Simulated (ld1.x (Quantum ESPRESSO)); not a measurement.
# A TM semilocal potential for protactinium, from input to tests

Aim: build the potential from the settings below, then test how well it stands in for the atom: other configurations, scattering, ghost states and the plane-wave cutoff that it needs.

Program: ld1.x (Quantum ESPRESSO) 7.5. Reference atom: PBE, scalar-relativistic, spherical and spin-unpolarised. All values are calculated.

**1. The design**

Typed settings, in words:

```json
{"element": "protactinium (Pa, Z = 91)", "type": "norm-conserving Troullier–Martins (semilocal form)", "frozen core": "[Xe] 4f14 5d10", "valence charge": "13", "reference configuration": "5f2 6s2 6p6 6d1 7s1.5 7p0 (charge +0.5)", "partial waves": "6s (bound): rc 2.15 bohr; 6p (bound): rc 2.50 bohr; 6d (bound): rc 4.20 bohr; 5f (bound): rc 1.10 bohr", "occupied shells without a wave": "7s", "local potential": "the f channel", "core correction": "Bessel-smoothed model core inside 1.00 bohr"}
```

**2. The generation run**

File Pa.in:

```
 &input
   title='Pa', zed=91., rel=1, dft='PBE', iswitch=3,
   config='[Rn] 5f2 6d1 7s1.5 7p0',
   nld=4, rlderiv=4.55, eminld=-6.0, emaxld=5.0, deld=0.02
 /
 &inputp
   pseudotype=1, tm=.true., lloc=3,
   nlcc=.true., new_core_ps=.true., rcore=1.00,
   file_pseudopw='Pa.pp', file_wfcaegen='ae.wfc', file_wfcncgen='nc.wfc'
 /
4
6S  1  0   2.00   0.00  2.15  2.15  0.0
6P  2  1   6.00   0.00  2.50  2.50  0.0
6D  3  2   1.00   0.00  4.20  4.20  0.0
5F  4  3   2.00   0.00  1.10  1.10  0.0
 &test
   configts(1)='5f2 6s2 6p6 6d1 7s1.5 7p0'
 /
```

Run with:

```sh
$ ld1.x < Pa.in > Pa.out
```

The output, Pa.out (without the banner and most projector matrices):

```text
     Program LD1 v.7.5
     --------------------------- All-electron run ----------------------------

     Pa
     scalar relativistic calculation

     atomic number is 91.00
     dft =PBE   lsd =0 sic =0 latt =0  beta=0.20 tr2=1.0E-14
     Exchange-correlation= PBE
                           (   1   4   3   4   0   0   0)
     mesh =1291 r(mesh) = 100.90107 a.u. xmin = -7.00 dx = 0.01250
     1 Ry =  13.60569312 eV, c = 137.03599908

     n l     nl                  e(Ry)          e(Ha)          e(eV)
     1 0     1S 1( 2.00)     -8309.5776     -4154.7888   -113057.5629
     2 0     2S 1( 2.00)     -1547.3172      -773.6586    -21052.3229
     2 1     2P 1( 6.00)     -1289.4244      -644.7122    -17543.5121
     3 0     3S 1( 2.00)      -389.3019      -194.6510     -5296.7227
     3 1     3P 1( 6.00)      -317.5473      -158.7736     -4320.4508
     4 0     4S 1( 2.00)       -98.6080       -49.3040     -1341.6296
     4 1     4P 1( 6.00)       -75.1715       -37.5857     -1022.7601
     3 2     3D 1(10.00)      -254.4628      -127.2314     -3462.1425
     5 0     5S 1( 2.00)       -21.8648       -10.9324      -297.4852
     5 1     5P 1( 6.00)       -14.6816        -7.3408      -199.7536
     4 2     4D 1(10.00)       -51.2920       -25.6460      -697.8638
     6 0     6S 1( 2.00)        -3.5664        -1.7832       -48.5230
     5 2     5D 1(10.00)        -7.0517        -3.5259       -95.9434
     4 3     4F 1(14.00)       -25.8505       -12.9252      -351.7138
     6 1     6P 1( 6.00)        -1.8559        -0.9280       -25.2512
     5 3     5F 1( 2.00)        -0.3804        -0.1902        -5.1756
     6 2     6D 1( 1.00)        -0.3663        -0.1832        -4.9843
     7 0     7S 1( 1.50)        -0.4827        -0.2413        -6.5672
     7 1     7P 1( 0.00)        -0.2310        -0.1155        -3.1427

     final scf error:  5.7E-15 reached in  30 iterations

     Etot =  -54411.636066 Ry,  -27205.818033 Ha, -740308.022635 eV

     Ekin =   63786.789869 Ry,   31893.394935 Ha,  867863.488262 eV
     Encl = -137546.565653 Ry,  -68773.282826 Ha,-1871416.362395 eV
     Eh   =   20273.353490 Ry,   10136.676745 Ha,  275833.026153 eV
     Exc  =    -925.213772 Ry,    -462.606886 Ha,  -12588.174655 eV

     normalization and overlap integrals

     s(1S/1S) =  1.000000  <r> =   0.0139  <r2> =    0.0003  r(max) =   0.0082
     s(2S/2S) =  1.000000  <r> =   0.0582  <r2> =    0.0040  r(max) =   0.0492
     s(2P/2P) =  1.000000  <r> =   0.0541  <r2> =    0.0036  r(max) =   0.0419
     s(3S/3S) =  1.000000  <r> =   0.1502  <r2> =    0.0258  r(max) =   0.1390
     s(3P/3P) =  1.000000  <r> =   0.1543  <r2> =    0.0276  r(max) =   0.1407
     s(4S/4S) =  1.000000  <r> =   0.3258  <r2> =    0.1197  r(max) =   0.3093
     s(4P/4P) =  1.000000  <r> =   0.3506  <r2> =    0.1395  r(max) =   0.3293
     s(3D/3D) =  1.000000  <r> =   0.1403  <r2> =    0.0230  r(max) =   0.1152
     s(5S/5S) =  1.000000  <r> =   0.6819  <r2> =    0.5194  r(max) =   0.6467
     s(5P/5P) =  1.000000  <r> =   0.7680  <r2> =    0.6617  r(max) =   0.7147
     s(4D/4D) =  1.000000  <r> =   0.3642  <r2> =    0.1526  r(max) =   0.3334
     s(6S/6S) =  1.000000  <r> =   1.5092  <r2> =    2.5436  r(max) =   1.3863
     s(5D/5D) =  1.000000  <r> =   0.9067  <r2> =    0.9337  r(max) =   0.8201
     s(4F/4F) =  1.000000  <r> =   0.3622  <r2> =    0.1539  r(max) =   0.2906
     s(6P/6P) =  1.000000  <r> =   1.8621  <r2> =    3.9021  r(max) =   1.6514
     s(5F/5F) =  1.000000  <r> =   1.5954  <r2> =    3.2464  r(max) =   1.1070
     s(6D/6D) =  1.000000  <r> =   3.1543  <r2> =   11.7098  r(max) =   2.4330
     s(7S/7S) =  1.000000  <r> =   3.9719  <r2> =   17.7227  r(max) =   3.4961
     s(7P/7P) =  1.000000  <r> =   5.5096  <r2> =   34.2401  r(max) =   4.7192

     ------------------------ End of All-electron run ------------------------

     --------------------- Generating NC pseudopotential ---------------------

      Generating local pot.: lloc=3, matching radius rcloc =   1.1000

      Computing core charge for nlcc:

       r > 1.00 : true rho core
      Core charge pseudized with two Bessel functions
      Integrated core pseudo-charge :  31.68

      Wfc   6S  rcut= 2.147  Using Troullier-Martins method

      Wfc   6P  rcut= 2.495  Using Troullier-Martins method

      Wfc   6D  rcut= 4.217  Using Troullier-Martins method

     ------------------- End of pseudopotential generation -------------------

     [... the all-electron block is printed once more ...]


     Computing logarithmic derivative in   4.57410

       Warning: n=3, l=1 expected 1 nodes, found 0
       Setting wfc to zero for this iteration
       (This warning will only be printed once per wavefunction)

     Computing logarithmic derivative in   4.57410
     Computing the partial wave expansion
     R is outside the sphere for l=    0 j= 0.00
     R is outside the sphere for l=    1 j= 0.00
     R is outside the sphere for l=    2 j= 0.00
       no projector for channel:   3

     ---------------------- Testing the pseudopotential ----------------------

     Pa
     scalar relativistic calculation

     atomic number is 91.00   valence charge is 13.00
     dft =PBE   lsd =0 sic =0 latt =0  beta=0.20 tr2=1.0E-14
     mesh =1291 r(mesh) = 100.90107 xmin = -7.00 dx = 0.01250

     n l     nl             e AE (Ry)        e PS (Ry)    De AE-PS (Ry)
     4 3     5F   1( 2.00)       -0.38040       -0.18325       -0.19715  !
     1 0     6S   1( 2.00)       -3.56638       -3.36290       -0.20348  !
     2 1     6P   1( 6.00)       -1.85593       -1.63904       -0.21689  !
     3 2     6D   1( 1.00)       -0.36634       -0.17739       -0.18895  !
     2 0     7S   1( 1.50)       -0.48268       -0.36962       -0.11306  !
     3 1     7P   1( 0.00)       -0.23099       -0.23099        0.00000

     eps = 2.6E-15  iter = 16

     Etot =  -54411.636066 Ry,  -27205.818033 Ha, -740308.022635 eV
     Etotps =  -174.943919 Ry,     -87.471959 Ha,   -2380.233274 eV

     Ekin =      36.536775 Ry,      18.268387 Ha,     497.108144 eV
     Encl =    -198.497999 Ry,     -99.249000 Ha,   -2700.702861 eV
     Ehrt =      68.868401 Ry,      34.434200 Ha,     937.002329 eV
     Ecxc =    -105.372427 Ry,     -52.686213 Ha,   -1433.664901 eV
     (Ecc =     -90.439465 Ry,     -45.219733 Ha,   -1230.491610 eV)
     Epseu=      23.521331 Ry,      11.760666 Ha,     320.024016 eV

     ---------------------- End of pseudopotential test ----------------------
```

It took 4.9 s on 1 thread, shared host. This counts the later configuration tests of the new file too.

All-electron and pseudo partial waves u(r) = r·R(r), from the program's wave files:

```csv
r (bohr),6d AE,6d PS,5f AE,5f PS
0.210,0.1190,0.0020,-0.3874,0.0207
0.420,0.0041,0.0152,-0.0793,0.2106
0.630,-0.2557,0.0484,0.4432,0.5268
0.840,-0.2312,0.1052,0.7379,0.7467
1.050,-0.0515,0.1838,0.8326,0.8326
1.260,0.1537,0.2768,0.8193,0.8193
1.470,0.3280,0.3734,0.7583,0.7583
1.680,0.4561,0.4622,0.6799,0.6799
1.890,0.5404,0.5339,0.5989,0.5989
2.100,0.5887,0.5834,0.5225,0.5225
2.310,0.6100,0.6098,0.4537,0.4537
2.520,0.6118,0.6156,0.3932,0.3932
2.730,0.6004,0.6056,0.3409,0.3409
2.940,0.5802,0.5847,0.2960,0.2960
3.150,0.5545,0.5574,0.2575,0.2575
3.360,0.5254,0.5268,0.2245,0.2245
3.570,0.4944,0.4949,0.1961,0.1961
3.780,0.4627,0.4628,0.1717,0.1717
3.990,0.4308,0.4308,0.1505,0.1505
4.200,0.3994,0.3994,0.1321,0.1321
4.410,0.3688,0.3688,0.1160,0.1160
4.620,0.3394,0.3394,0.1019,0.1019
4.830,0.3114,0.3114,0.0896,0.0896
5.040,0.2849,0.2849,0.0788,0.0788
5.250,0.2601,0.2601,0.0694,0.0694
5.460,0.2370,0.2370,0.0611,0.0611
```

[end of part 1 of 2]
